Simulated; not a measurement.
# K2Nb: one candidate structure, part 2 of 2

Where does K2Nb go from the start given, ThCu2 type (P6/mmm, No. 191)?

DFT PBE, scalar-relativistic, plane waves, PAW. The steps go on from the part before.

**4. A loose first relaxation**

Contents of input.yaml:

```yaml
crystal:
  lattice:
    - [6.5921989855, 0.0, 0.0]
    - [-3.2960994927, 5.7090117882, 0.0]
    - [0.0, 0.0, 2.8075790481]
  atoms:
    - { symbol: K, position: [0.3333333333, 0.6666666667, 0.5] }
    - { symbol: K, position: [0.6666666667, 0.3333333333, 0.5] }
    - { symbol: Nb, position: [0.0, 0.0, 0.0] }
basis:
  ecutwfc: 420
kpoints:
  mp_grid: { grid: [3, 3, 6] }
hamiltonian:
  xc: pbe
scf:
  occupations: { method: gaussian, width: 0.1 }
  lower_state_search: "off"
output:
  forces: true
  stress: true
  eigenvalues: true
relax:
  adjacent_minimum: "off"
  f_tol: 0.04
  max_steps: 70
  cell: { stress_tol: 0.4 }
```

Started as:

```sh
> dft run input.yaml --threads 1 --pin off --max-ram 2560MiB --backend cpu --events-out ev --progress --plain --runs-dir out
```

The log of the run (excerpt; [...] marks lines left out):

```text
Warning: RAYON_NUM_THREADS=1 ignored (pool sized by the plan → 1); use --threads N
[...]
Pseudopotentials: kind: paw
Pseudopotential: K, paw, valence charge 9, recommended cutoff 420 eV (normal), K.paw
Pseudopotential: Nb, paw, valence charge 13, recommended cutoff 420 eV (normal), Nb.paw
Functional definition: PBE
[...]
Crystal: 3 atoms, lattice volume = 105.663 Å³
Basis set: ecut = 420 eV, 2061 PW (Γ), exchange–correlation on 90×90×40 points (8 copies of the dense FFT grid, shifted against one another)
Bands: 20, of which v1, the nominal top of the filled ones, is band 16 counted from 1 (15 counted from 0)
Symmetry: 24 space group operations
Space group: P6/mmm (ITA 191), of the structure as read, at distance tolerance 4.7e-5 Å
k-points: 12 of 54
[...]
SCF iter   1: F=—  HF=-7623.776405 eV  |F-HF|=—  |Δ(HF+E_count)|=         —  Δρ=6.49e-3  dr2=6.35e-2  ethr=1.77e-3  ⟨swp⟩=6.5  Hψ=1250  notcnv=0
[...]
       -0.230987      -0.000000       0.000000
       -0.000000      -0.230987       0.000000
        0.000000       0.000000      -0.192227
  P = ⅓ Tr σ = -0.2181 GPa (-2.181 kbar)
--- Band table (eV; the first three rows and the last of 12) ---
  k-point 0: bands = ["-48.6793", "-25.8177", "-25.7861", "-24.8731", "-24.8731", "-23.8322", "-9.2757", "-9.2757", "-9.0833", "-9.0833", "-8.1865", "-8.1686", "2.8745", "4.7796", "5.8787", "5.8787", "6.8668", "6.8668", "9.0876", "9.2450"]
[...]
--- Relaxed structure (1 steps of the walk, 1 accepted, 1 SCFs on fresh bases) ---
  F+E_penalty+E_count = -7623.75817863 eV   max|allowed force component| = 6.553e-18 eV/Å   (the final SCF, on the basis selected at the relaxed cell)
  cell:  # Å, volume = 105.6631 Å³
    - [6.592198985474016, -2.8867528147055983e-11, 0.0]
    - [-3.296099492712008, 5.709011788236936, 0.0]
    - [0.0, 0.0, 2.8075790481]
  atoms:
    - { symbol: K, position: [0.3333333333333333, 0.6666666666666666, 0.49999999999999994] }
    - { symbol: K, position: [0.6666666666666666, 0.3333333333333333, 0.49999999999999994] }
    - { symbol: Nb, position: [0.0, 0.0, 0.0] }
```

It took 4.8 s on 1 thread of Intel Xeon Platinum 8488C (Sapphire Rapids), shared host; peak memory 0.39 GiB.

Step by step:

```
step  energy from step 1 (eV/cell)  largest force component (eV/Å)  pressure (GPa)  volume (Å³)
   1                        0.0000                          0.0000           -0.22       105.66
   2                        0.0000                          0.0000           -0.22       105.66
```

Step 1 is the start. Step 2 repeats the geometry before it on a plane-wave basis chosen anew for that cell, so its energy need not be comparable with the rows above.

|  | before | after | change |
| --- | --- | --- | --- |
| a (Å) | 6.592 | 6.592 | 0.0 % |
| b (Å) | 6.592 | 6.592 | 0.0 % |
| c (Å) | 2.808 | 2.808 | 0.0 % |
| volume (Å³/atom) | 35.22 | 35.22 | 0.0 % |
| shortest distance (Å) | 2.808 | 2.808 | 0.0 % |
| space group (0.01 Å) | P6/mmm | P6/mmm | same |

The run keeps the 24 symmetry operations of the start, so it could not have lowered the symmetry.

**5. The relaxation**

input.yaml, as its differences from that of step 4:

```diff
@@ -12,3 +12,3 @@
 kpoints:
-  mp_grid: { grid: [3, 3, 6] }
+  mp_grid: { grid: [12, 12, 16] }
 hamiltonian:
@@ -17,3 +17,2 @@
   occupations: { method: gaussian, width: 0.1 }
-  lower_state_search: "off"
 output:
@@ -24,4 +23,4 @@
   adjacent_minimum: "off"
-  f_tol: 0.04
-  max_steps: 70
-  cell: { stress_tol: 0.4 }
+  f_tol: 0.01
+  max_steps: 80
+  cell: { stress_tol: 0.05 }
```

Started as:

```sh
> dft run input.yaml --threads 1 --pin off --max-ram 2560MiB --backend cpu --events-out ev --progress --plain --runs-dir out
```

The log of the run (excerpt; [...] marks lines left out):

```text
Warning: RAYON_NUM_THREADS=1 ignored (pool sized by the plan → 1); use --threads N
[...]
[... 4 set-up lines as earlier in the session ...]
[...]
Crystal: 3 atoms, lattice volume = 105.663 Å³
Basis set: ecut = 420 eV, 2061 PW (Γ), exchange–correlation on 90×90×40 points (8 copies of the dense FFT grid, shifted against one another)
Bands: 20, of which v1, the nominal top of the filled ones, is band 16 counted from 1 (15 counted from 0)
[... 2 set-up lines as earlier in the session ...]
k-points: 171 of 2304
[...]
SCF iter   1: F=—  HF=-7623.688419 eV  |F-HF|=—  |Δ(HF+E_count)|=         —  Δρ=4.26e-3  dr2=5.27e-2  ethr=1.77e-3  ⟨swp⟩=6.5  Hψ=18451  notcnv=0
[...]
        0.000000       0.007905       0.000000
        0.000000       0.000000      -0.034236
  P = ⅓ Tr σ = -0.0061 GPa (-0.061 kbar)
--- Band table (eV; the first three rows and the last of 171) ---
  k-point 0: bands = ["-48.5937", "-25.7250", "-25.6920", "-24.7470", "-24.7470", "-23.8111", "-9.1820", "-9.1820", "-8.9834", "-8.9834", "-8.0575", "-8.0390", "2.9444", "4.7623", "5.9976", "5.9976", "6.9769", "6.9769", "9.2224", "9.3765"]
[...]
--- Relaxed structure (3 steps of the walk, 3 accepted, 1 SCFs on fresh bases) ---
  F+E_penalty+E_count = -7623.68259483 eV   max|allowed force component| = 2.236e-17 eV/Å   (the final SCF, on the basis selected at the relaxed cell)
  cell:  # Å, volume = 104.4218 Å³
    - [6.567823059586127, -2.8760785706040403e-11, 0.0]
    - [-3.2839115297681563, 5.687901617177204, 0.0]
    - [0.0, 0.0, 2.795229528547627]
  atoms:
    - { symbol: K, position: [0.33333333333333337, 0.6666666666666667, 0.5] }
    - { symbol: K, position: [0.6666666666666667, 0.33333333333333337, 0.5] }
    - { symbol: Nb, position: [3.7762907582931512e-34, 2.0990610184427835e-34, 0.0] }
```

It took 60 s on 1 thread of Intel Xeon Platinum 8488C (Sapphire Rapids), shared host; peak memory 0.63 GiB.

Relaxation path:

```
step  energy from step 1 (eV/cell)  largest force component (eV/Å)  pressure (GPa)  volume (Å³)
   1                        0.0000                          0.0000           -0.26       105.66
   2                       -0.0009                          0.0000            0.00       104.25
   3                       -0.0011                          0.0000           -0.01       104.42
   4                       -0.0011                          0.0000           -0.01       104.42
```

Step 1 is the start. Step 4 repeats the geometry before it on a plane-wave basis chosen anew for that cell, so its energy need not be comparable with the rows above.

|  | before | after | change |
| --- | --- | --- | --- |
| a (Å) | 6.592 | 6.568 | -0.4 % |
| b (Å) | 6.592 | 6.568 | -0.4 % |
| c (Å) | 2.808 | 2.795 | -0.4 % |
| volume (Å³/atom) | 35.22 | 34.81 | -1.2 % |
| shortest distance (Å) | 2.808 | 2.795 | -0.4 % |
| space group (0.01 Å) | P6/mmm | P6/mmm | same |

The run keeps the 24 symmetry operations of the start, so it could not have lowered the symmetry.

**6. Changed: mp_grid.grid [10, 10, 13], xc pbesol, chi_scale 0.0, ecutwfc left out**

input.yaml, as its differences from that of step 5:

```diff
@@ -9,14 +9,13 @@
     - { symbol: Nb, position: [0.0, 0.0, 0.0] }
-basis:
-  ecutwfc: 420
 kpoints:
-  mp_grid: { grid: [12, 12, 16] }
+  mp_grid: { grid: [10, 10, 13] }
 hamiltonian:
-  xc: pbe
+  xc: pbesol
 scf:
   occupations: { method: gaussian, width: 0.1 }
+  initial_density: { chi_scale: 0.0 }
 output:
   forces: true
+  eigenvalues: true
   stress: true
-  eigenvalues: true
 relax:
```

Started as:

```sh
> dft run input.yaml --threads 1 --pin off --max-ram 2560MiB --backend cpu --events-out ev --progress --plain --runs-dir out
```

The log of the run (excerpt; [...] marks lines left out):

```text
Warning: RAYON_NUM_THREADS=1 ignored (pool sized by the plan → 1); use --threads N
[...]
[... 3 set-up lines as earlier in the session ...]
Functional definition: PBEsol
[...]
Crystal: 3 atoms, lattice volume = 105.663 Å³
Basis set: ecut = 420 eV, 2061 PW (Γ), exchange–correlation on 90×90×40 points (8 copies of the dense FFT grid, shifted against one another)
Bands: 20, of which v1, the nominal top of the filled ones, is band 16 counted from 1 (15 counted from 0)
[... 2 set-up lines as earlier in the session ...]
k-points: 98 of 1300
[...]
SCF iter   1: F=—  HF=-7523.880264 eV  |F-HF|=—  |Δ(HF+E_count)|=         —  Δρ=3.77e-2  dr2=2.13e0  ethr=3.10e-3  ⟨swp⟩=6.4  Hψ=10386  notcnv=0
[...]
       -0.000000      -0.002668       0.000000
        0.000000       0.000000       0.039101
  P = ⅓ Tr σ = 0.0113 GPa (0.113 kbar)
--- Band table (eV; the first three rows and the last of 98) ---
  k-point 0: bands = ["-48.0674", "-25.0832", "-25.0391", "-24.2130", "-24.2130", "-23.2523", "-8.6187", "-8.6187", "-8.3728", "-8.3728", "-7.2679", "-7.2448", "3.2796", "5.0045", "6.4303", "6.4303", "7.4542", "7.4542", "9.8384", "9.9602"]
[...]
--- Relaxed structure (4 steps of the walk, 4 accepted, 1 SCFs on fresh bases) ---
  F+E_penalty+E_count = -7523.21673236 eV   max|allowed force component| = 4.163e-17 eV/Å   (the final SCF, on the basis selected at the relaxed cell)
  cell:  # Å, volume = 97.8605 Å³
    - [6.423285625867191, -2.812784667631413e-11, 0.0]
    - [-3.2116428129092363, 5.5627285277784795, 0.0]
    - [0.0, 0.0, 2.7388130398894472]
  atoms:
    - { symbol: K, position: [0.33333333333333337, 0.6666666666666666, 0.5] }
    - { symbol: K, position: [0.6666666666666667, 0.33333333333333337, 0.5] }
    - { symbol: Nb, position: [-1.506676548490436e-33, 8.995975792482533e-35, 0.0] }
```

Wall time 46 s (1 thread of Intel Xeon Platinum 8488C (Sapphire Rapids), shared host); peak memory 0.49 GiB.

```csv
run,ending,energy change,pressure (GPa),gap (eV),force (eV/Å),cycles,time
step 5,converged,-,0.0,0.00,0.00,-,60 s
variant,converged,not comparable,0.0,0.00,0.00,-,46 s
```

Total energies don't compare across a change of functional; the final volume goes from 104.42 to 97.86 Å³. The k-point mesh changed too.

**7. Results**

The summary covers parts 1 to 2. Changes of volume or cell count from the first structure of part 1.

Formation energies count from the elements, computed with the same settings in runs not shown here.

```
                          quantity                                                                       value
                              cell  a = 6.568 Å, b = 6.568 Å, c = 2.795 Å, α = 90.00°, β = 90.00°, γ = 120.00°
                       space group                                                            P6/mmm (No. 191)
                            volume                                                               34.81 Å³/atom
                   gap on the mesh                                                                none (metal)
formation energy from the elements                                                              +1.393 eV/atom
```

The space group stayed P6/mmm, and from the first guess the volume went from 28.84 to 34.81 Å³/atom. The formation energy of +1.39 eV/atom is positive, so the elements lie lower than this structure; another structure of the compound can lie lower.
